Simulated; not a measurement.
# Zr2H2Pd: a trial structure relaxed

Aim: relax Zr2H2Pd from this start, Rb2PdC2 type (P-3m1, No. 164), and see where it ends.

Method: DFT PBE, scalar-relativistic, plane waves, PAW.

## (1) Starting point

It takes space group P-3m1 (No. 164, trigonal). The conventional cell has a = 4.365 Å, b = 4.365 Å, c = 4.309 Å, α = 90.00°, β = 90.00°, γ = 120.00°. Zr (site symmetry 3m) has 6 H at 2.56 to 2.92 Å and 3 Pd at 2.79 Å in its first shell of neighbours. H (site symmetry 3m) has 1 H at 1.03 Å and 1 Pd at 1.64 Å in its first shell of neighbours. Pd (site symmetry -3m) has 2 H at 1.64 Å in its first shell of neighbours.

Structure file:

```
CELL_PARAMETERS angstrom
4.36504 0.00000 0.00000
-2.18252 3.78023 0.00000
0.00000 0.00000 4.30858
ATOMIC_POSITIONS crystal
Zr 0.33333 0.66667 0.27750
Zr 0.66667 0.33333 0.72250
H 0.00000 0.00000 0.38090
H 0.00000 0.00000 0.61910
Pd 0.00000 0.00000 0.00000
```

## (2) Quick check of gap, pressure and forces

File input.yaml:

```yaml
crystal:
  lattice:
    - [4.3650377495, 0.0, 0.0]
    - [-2.1825188747, 3.7802335795, 0.0]
    - [0.0, 0.0, 4.3085819572]
  atoms:
    - { symbol: Zr, position: [0.3333333333, 0.6666666667, 0.2775] }
    - { symbol: Zr, position: [0.6666666667, 0.3333333333, 0.7225] }
    - { symbol: H, position: [0.0, 0.0, 0.3809] }
    - { symbol: H, position: [0.0, 0.0, 0.6191] }
    - { symbol: Pd, position: [0.0, 0.0, 0.0] }
basis:
  ecutwfc: 420
kpoints:
  mp_grid: { grid: [6, 6, 4] }
hamiltonian:
  xc: pbe
scf:
  occupations: { method: gaussian, width: 0.1 }
  lower_state_search: "off"
output:
  forces: true
  stress: true
  eigenvalues: true
```

The run is started by

```bash
$ dft run input.yaml --threads 1 --pin off --max-ram 2560MiB --backend cpu --events-out ev --progress --plain --runs-dir out
```

Log, cut to the lines that bear on the results:

```text
Warning: RAYON_NUM_THREADS=1 ignored (pool sized by the plan → 1); use --threads N
[...]
Pseudopotentials: kind: paw
Pseudopotential: Zr, paw, valence charge 12, recommended cutoff 420 eV (normal), Zr.paw
Pseudopotential: H, paw, valence charge 1, recommended cutoff 420 eV (normal), H.paw
Pseudopotential: Pd, paw, valence charge 18, recommended cutoff 420 eV (normal), Pd.paw
Functional definition: PBE
[...]
Crystal: 5 atoms, lattice volume = 71.095 Å³
Basis set: ecut = 420 eV, 1389 PW (Γ), exchange–correlation on 60×60×60 points (8 copies of the dense FFT grid, shifted against one another)
Bands: 27, of which v1, the nominal top of the filled ones, is band 22 counted from 1 (21 counted from 0)
Symmetry: 12 space group operations
[...]
SCF converged after 7 iterations
Free energy (F): -15370.971686 eV
[...]
E sigma→0 (E₀):  -15370.957748 eV
Entropy (-TS):   -0.027875 eV (-5.575 meV/atom)
Fermi energy:    13.964811 eV
[...]
--- Forces (eV/Å), atoms counted from 1 ---
  atom   1  Zr     0.00000000    -0.00000000    -0.42054412
  atom   2  Zr    -0.00000000     0.00000000     0.42054412
  atom   3  H     -0.00000000    -0.00000000    -0.71995663
  atom   4  H      0.00000000     0.00000000     0.71995663
  atom   5  Pd     0.00000000     0.00000000     0.00000000
[...]
--- Stress (GPa, compression-positive) ---
       -1.155007       0.000000       0.000000
        0.000000      -1.155007       0.000000
        0.000000       0.000000      13.836651
  P = ⅓ Tr σ = 3.8422 GPa (38.422 kbar)
--- Band table (eV; the first three rows and the last of 24) ---
[... band rows left out ...]
[...]
```

Run time: 2.2 s. Hardware: 1 thread of Arm Neoverse V2, shared host; peak memory 0.34 GiB.

The probe gives pressure 3.8 GPa, largest force 0.72 eV/Å, gap on this mesh none (metal). Stress or forces are large, so a loose relaxation on a coarse mesh comes first.

[end of part 1 of 4]
